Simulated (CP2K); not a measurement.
# C2H4BrN (SMILES C=C(N)Br): a chain of runs, part 2 of 3

CP2K 2026.2. Earlier steps stand in the parts before.

## (3) The triplet: energy and gradient at PM3 (run 2)

Input file molecule.xyz:

```xyz
8

C      7.018318     8.105910     6.064908
C      6.586050     6.853499     6.029649
N      7.150415     5.678046     6.565152
Br     5.054354     6.494688     4.978581
H      6.525722     8.890067     5.498471
H      7.877114     8.430404     6.645703
H      6.439600     5.056332     6.878906
H      7.809501     5.878559     7.283876
```

Input file molecule.inp:

```
&GLOBAL
    PROJECT molecule
    RUN_TYPE ENERGY_FORCE
    PRINT_LEVEL MEDIUM
&END GLOBAL

&FORCE_EVAL
    METHOD Quickstep
    &DFT
        CHARGE 0
        MULTIPLICITY 3
        LSD T
        &QS
            METHOD PM3
            EPS_DEFAULT 1.0E-10
            &SE
                &COULOMB
                    CUTOFF [angstrom] 50
                    RC_RANGE [angstrom] 0
                &END COULOMB
                &EXCHANGE
                    CUTOFF [angstrom] 50
                    RC_RANGE [angstrom] 0
                &END EXCHANGE
            &END SE
        &END QS
        &POISSON
            PERIODIC NONE
            POISSON_SOLVER ANALYTIC
        &END POISSON
        ! self-consistent field
        &SCF
            SCF_GUESS ATOMIC
            EPS_SCF 1.0E-06
            MAX_SCF 30
            &OT ON
                MINIMIZER DIIS
                PRECONDITIONER FULL_ALL
            &END OT
            &OUTER_SCF
                EPS_SCF 1.0E-06
                MAX_SCF 10
            &END OUTER_SCF
        &END SCF
        &PRINT
            &MOMENTS
                PERIODIC F
                REFERENCE COM
                MAX_MOMENT 1
            &END MOMENTS
            &MO_CUBES
                NLUMO 5
                NHOMO -1
                WRITE_CUBE F
            &END MO_CUBES
            &HIRSHFELD OFF
            &END HIRSHFELD
        &END PRINT
    &END DFT
    ! atoms, cell and kinds
    &SUBSYS
        &CELL
            ABC [angstrom] 12.8 13.8 12.3
            PERIODIC NONE
        &END CELL
        &TOPOLOGY
            COORD_FILE_NAME molecule.xyz
            COORD_FILE_FORMAT XYZ
            &CENTER_COORDINATES
            &END CENTER_COORDINATES
        &END TOPOLOGY
    &END SUBSYS
    &PRINT
        &FORCES ON
        &END FORCES
    &END PRINT
&END FORCE_EVAL
```

The run is started by

```console
OMP_NUM_THREADS=1 cp2k.psmp -i molecule.inp -o molecule.out
```

Standard output:

```text
CP2K| version string:                                       CP2K version 2026.2
 CP2K| Input file name                                              molecule.inp

 GLOBAL| Basis set file name                                           BASIS_SET
 GLOBAL| Potential file name                                           POTENTIAL
 GLOBAL| Coordinate file name                                       molecule.xyz
 GLOBAL| Method name                                                        CP2K
 GLOBAL| Project name                                                   molecule
 GLOBAL| Run type                                                   ENERGY_FORCE
 GLOBAL| FFT library                                                       FFTW3
 GLOBAL| Diagonalization library                                       ScaLAPACK
 GLOBAL| Global print level                                               MEDIUM
 GLOBAL| Total number of message passing processes                             1
 GLOBAL| Number of threads for this process                                    1
 GLOBAL| CPU model name                                                  UNKNOWN

 CELL| Volume [angstrom^3]:                                          2172.672000
 CELL| Vector a [angstrom]:      12.800     0.000     0.000   |a| =    12.800000
 CELL| Vector b [angstrom]:       0.000    13.800     0.000   |b| =    13.800000
 CELL| Vector c [angstrom]:       0.000     0.000    12.300   |c| =    12.300000
 CELL| Angle (b,c), alpha [degree]:                                    90.000000
 CELL| Angle (a,c), beta  [degree]:                                    90.000000
 CELL| Angle (a,b), gamma [degree]:                                    90.000000
 CELL| Numerically orthorhombic:                                             YES
 CELL| Periodicity                                                          NONE

 GENERATE|  Preliminary Number of Bonds generated:                             0
 GENERATE|  Achieved consistency in connectivity generation.

                                   2008 - 2015

 SEMIEMPIRICAL|                             Coulomb Integral cutoff/taper values
 SEMIEMPIRICAL| Cutoff [a.u.]                                             94.486
 SEMIEMPIRICAL| Taper  [a.u.]                                             94.486
 SEMIEMPIRICAL| Range  [a.u.]                                              0.000

 SEMIEMPIRICAL|                            Exchange Integral cutoff/taper values
 SEMIEMPIRICAL| Cutoff [a.u.]                                             94.486
 SEMIEMPIRICAL| Taper  [a.u.]                                             94.486
 SEMIEMPIRICAL| Range  [a.u.]                                              0.000

 ATOMIC KIND INFORMATION

  1. Atomic kind: C                                     Number of atoms:       2

     Orbital Basis Set                                             Carbon_STO-6G

       Number of orbital shell sets:                                           2
       Number of orbital shells:                                               2
       Number of primitive Cartesian functions:                               12
       Number of Cartesian basis functions:                                    4
       Number of spherical basis functions:                                    4
       Norm type:                                                              2

     AE Potential information for                                         Carbon
       Gaussian exponent of the core charge distribution:               3.373250
       Electronic configuration (s p d ...):                       2   2   0   0

  2. Atomic kind: N                                     Number of atoms:       1

     Orbital Basis Set                                           Nitrogen_STO-6G

       Number of orbital shell sets:                                           2
       Number of orbital shells:                                               2
       Number of primitive Cartesian functions:                               12
       Number of Cartesian basis functions:                                    4
       Number of spherical basis functions:                                    4
       Norm type:                                                              2

     AE Potential information for                                       Nitrogen
       Gaussian exponent of the core charge distribution:               3.555556
       Electronic configuration (s p d ...):                       2   3   0   0

  3. Atomic kind: Br                                    Number of atoms:       1

     Orbital Basis Set                                            Bromine_STO-6G

       Number of orbital shell sets:                                           2
       Number of orbital shells:                                               2
       Number of primitive Cartesian functions:                               12
       Number of Cartesian basis functions:                                    4
       Number of spherical basis functions:                                    4
       Norm type:                                                              2

     AE Potential information for                                        Bromine
       Gaussian exponent of the core charge distribution:               1.538935
       Electronic configuration (s p d ...):                       2   5   0   0

  4. Atomic kind: H                                     Number of atoms:       4

     Orbital Basis Set                                           Hydrogen_STO-6G

[... 98 lines left out ...]
  Step     Update method      Time    Convergence         Total energy    Change
[... 14 lines left out ...]
  Total energy [eV]:                                         -811.22808803484907
[... 2 lines left out ...]
  Heat of formation [kcal/mol]:                                82.94441110877010
[... 1 line left out ...]
  outer SCF iter =    1 RMS gradient =   0.32E-02 energy =        -29.8120849829
[... 12 lines left out ...]
  Step     Update method      Time    Convergence         Total energy    Change
[... 14 lines left out ...]
  Total energy [eV]:                                         -811.76792982721429
[... 2 lines left out ...]
  Heat of formation [kcal/mol]:                                70.49536264793690
[... 1 line left out ...]
  outer SCF iter =    2 RMS gradient =   0.38E-03 energy =        -29.8319238046
[... 12 lines left out ...]
  Step     Update method      Time    Convergence         Total energy    Change
[... 14 lines left out ...]
  Total energy [eV]:                                         -811.77723535634482
[... 2 lines left out ...]
  Heat of formation [kcal/mol]:                                70.28077203131924
[... 1 line left out ...]
  outer SCF iter =    3 RMS gradient =   0.41E-03 energy =        -29.8322657765
[... 12 lines left out ...]
  Step     Update method      Time    Convergence         Total energy    Change
[... 14 lines left out ...]
  Total energy [eV]:                                         -811.78778017080799
[... 2 lines left out ...]
  Heat of formation [kcal/mol]:                                70.03760281374751
[... 1 line left out ...]
  outer SCF iter =    4 RMS gradient =   0.44E-03 energy =        -29.8326532914
[... 12 lines left out ...]
  Step     Update method      Time    Convergence         Total energy    Change
[... 14 lines left out ...]
  Total energy [eV]:                                         -811.80045860228540
[... 2 lines left out ...]
  Heat of formation [kcal/mol]:                                69.74523121506479
[... 1 line left out ...]
  outer SCF iter =    5 RMS gradient =   0.49E-03 energy =        -29.8331192152
[... 12 lines left out ...]
  Step     Update method      Time    Convergence         Total energy    Change
[... 14 lines left out ...]
  Total energy [eV]:                                         -811.83676257072091
[... 2 lines left out ...]
  Heat of formation [kcal/mol]:                                68.90804174813961
[... 1 line left out ...]
  outer SCF iter =    6 RMS gradient =   0.11E-02 energy =        -29.8344533615
[... 12 lines left out ...]
  Step     Update method      Time    Convergence         Total energy    Change
[... 14 lines left out ...]
  Total energy [eV]:                                         -829.68054566881096
[... 2 lines left out ...]
  Heat of formation [kcal/mol]:                              -342.57940448947039
[... 1 line left out ...]
  outer SCF iter =    7 RMS gradient =   0.80E-03 energy =        -30.4902003530
[... 12 lines left out ...]
  Step     Update method      Time    Convergence         Total energy    Change
[... 14 lines left out ...]
  Total energy [eV]:                                         -860.16849001951880
[... 1 line left out ...]
  Atomic reference energy [eV]:                               814.82489783927031
  Heat of formation [kcal/mol]:                             -1045.64815918924933

  outer SCF iter =    8 RMS gradient =   0.34E-02 energy =        -31.6106117408

  ----------------------------------- OT ---------------------------------------
  Minimizer      : DIIS                : direct inversion
                                         in the iterative subspace
                                         using   7 DIIS vectors
                                         safer DIIS on
  Preconditioner : FULL_ALL            : diagonalization, state selective
  Precond_solver : DEFAULT
  stepsize       :    0.15000000                  energy_gap     :    0.08000000
  eps_taylor     :   0.10000E-15                  max_taylor     :             4
  ----------------------------------- OT ---------------------------------------

  Step     Update method      Time    Convergence         Total energy    Change
  ------------------------------------------------------------------------------
     1 OT DIIS     0.15E+00    0.1     0.00441908       -31.6249925884 -1.44E-02
     2 OT DIIS     0.15E+00    0.0     0.00397909       -31.5979298081  2.71E-02
     3 OT DIIS     0.15E+00    0.0     0.00305336       -31.4654534700  1.32E-01
[... 26 lines of this table left out ...]
    30 OT DIIS     0.15E+00    0.0     0.00106692       -32.2215694622 -9.93E-03

  Leaving inner SCF loop after reaching    30 steps.

  Core-core repulsion energy [eV]:                           1410.85364628976822
  Core Hamiltonian energy [eV]:                             -1351.66588395797544
  Two-electron integral energy [eV]:                        -1871.96251485942821
  Electronic energy [eV]:                                   -2287.64714138768977

  Total energy [eV]:                                         -876.79349509792132

  Atomic reference energy [eV]:                               814.82489783927031
  Heat of formation [kcal/mol]:                             -1429.02991438058075

  outer SCF iter =    9 RMS gradient =   0.11E-02 energy =        -32.2215694622

  ----------------------------------- OT ---------------------------------------
  Minimizer      : DIIS                : direct inversion
                                         in the iterative subspace
                                         using   7 DIIS vectors
                                         safer DIIS on
  Preconditioner : FULL_ALL            : diagonalization, state selective
  Precond_solver : DEFAULT
  stepsize       :    0.15000000                  energy_gap     :    0.08000000
  eps_taylor     :   0.10000E-15                  max_taylor     :             4
  ----------------------------------- OT ---------------------------------------

  Step     Update method      Time    Convergence         Total energy    Change
  ------------------------------------------------------------------------------
     1 OT DIIS     0.15E+00    0.1     0.01496147       -32.2312767087 -9.71E-03
     2 OT DIIS     0.15E+00    0.0     0.01393240       -32.2257171678  5.56E-03
     3 OT DIIS     0.15E+00    0.0     0.01225437       -32.1907170753  3.50E-02
[... 26 lines of this table left out ...]
    30 OT DIIS     0.15E+00    0.0     0.00124760       -30.8111255328 -3.03E-03

  Leaving inner SCF loop after reaching    30 steps.

  Core-core repulsion energy [eV]:                           1410.85364628976822
  Core Hamiltonian energy [eV]:                             -1319.76235602892962
  Two-electron integral energy [eV]:                        -1859.00930837239048
  Electronic energy [eV]:                                   -2249.26701021512463

  Total energy [eV]:                                         -838.41336392535663

  Atomic reference energy [eV]:                               814.82489783927031
  Heat of formation [kcal/mol]:                              -543.96299355740825

  outer SCF iter =   10 RMS gradient =   0.12E-02 energy =        -30.8111255328

  ----------------------------------- OT ---------------------------------------
  Minimizer      : DIIS                : direct inversion
                                         in the iterative subspace
                                         using   7 DIIS vectors
                                         safer DIIS on
  Preconditioner : FULL_ALL            : diagonalization, state selective
  Precond_solver : DEFAULT
  stepsize       :    0.15000000                  energy_gap     :    0.08000000
  eps_taylor     :   0.10000E-15                  max_taylor     :             4
  ----------------------------------- OT ---------------------------------------

  Step     Update method      Time    Convergence         Total energy    Change
  ------------------------------------------------------------------------------
     1 OT DIIS     0.15E+00    0.1     0.03970957       -30.8677089028 -5.66E-02
     2 OT DIIS     0.15E+00    0.0     0.03868353       -30.9249655710 -5.73E-02
     3 OT DIIS     0.15E+00    0.0     0.03606796       -31.0140679384 -8.91E-02
[... 26 lines of this table left out ...]
    30 OT SD       0.15E+00    0.0     0.00302712       -31.0190040960 -1.02E-02

  Leaving inner SCF loop after reaching    30 steps.

  Core-core repulsion energy [eV]:                           1410.85364628976822
  Core Hamiltonian energy [eV]:                             -1332.74511459778182
  Two-electron integral energy [eV]:                        -1844.35711799219143
  Electronic energy [eV]:                                   -2254.92367359387754

  Total energy [eV]:                                         -844.07002730410932

  Atomic reference energy [eV]:                               814.82489783927031
  Heat of formation [kcal/mol]:                              -674.40876030727850

  outer SCF iter =   11 RMS gradient =   0.30E-02 energy =        -31.0190040960
  outer SCF loop FAILED to converge after   11 iterations or  330 steps

 *******************************************************************************
 *   ___                                                                       *
 *  /   \                                                                      *
 * [ABORT]                                                                     *
 *  \___/     SCF run NOT converged. To continue the calculation regardless,   *
 *    |             please set the keyword IGNORE_CONVERGENCE_FAILURE.         *
 *  O/|                                                                        *
 * /| |                                                                        *
 * / \                                                            qs_scf.F:702 *
 *******************************************************************************

 ===== Routine Calling Stack =====

            4 scf_env_do_scf
            3 qs_energies
            2 qs_forces
            1 CP2K

Program received signal SIGABRT: Process abort signal.

Backtrace for this error:
#0  0x5aba1dcff957 in ???
#1  0x5aba3e5b4cac in __pthread_kill_implementation
#2  0x5aba3e55bfb7 in raise
#3  0x5aba3e545d37 in abort
#4  0x5aba1e3d2d83 in ???
#5  0x5aba1e3d4297 in ???
#6  0x5aba1f2a99ab in ???
#7  0x5aba1f2b3c7b in ???
#8  0x5aba1f12555b in ???
#9  0x5aba1dfb4d13 in ???
#10  0x5aba1ddaa0cf in ???
#11  0x5aba1e68745f in ???
#12  0x5aba1e689d0b in ???
#13  0x5aba1dda0db3 in ???
#14  0x5aba1dd9ef13 in ???
#15  0x5aba3e546573 in __libc_start_call_main
#16  0x5aba3e546657 in __libc_start_main_impl
#17  0x5aba1dd9f06f in ???
#18  0xffffffffffffffff in ???
```

Wall time 8.7 s (1 thread of Arm Neoverse N1, shared host); peak memory 0.14 GiB.

No converged result was reached.

(Continued in part 3 of 3.)
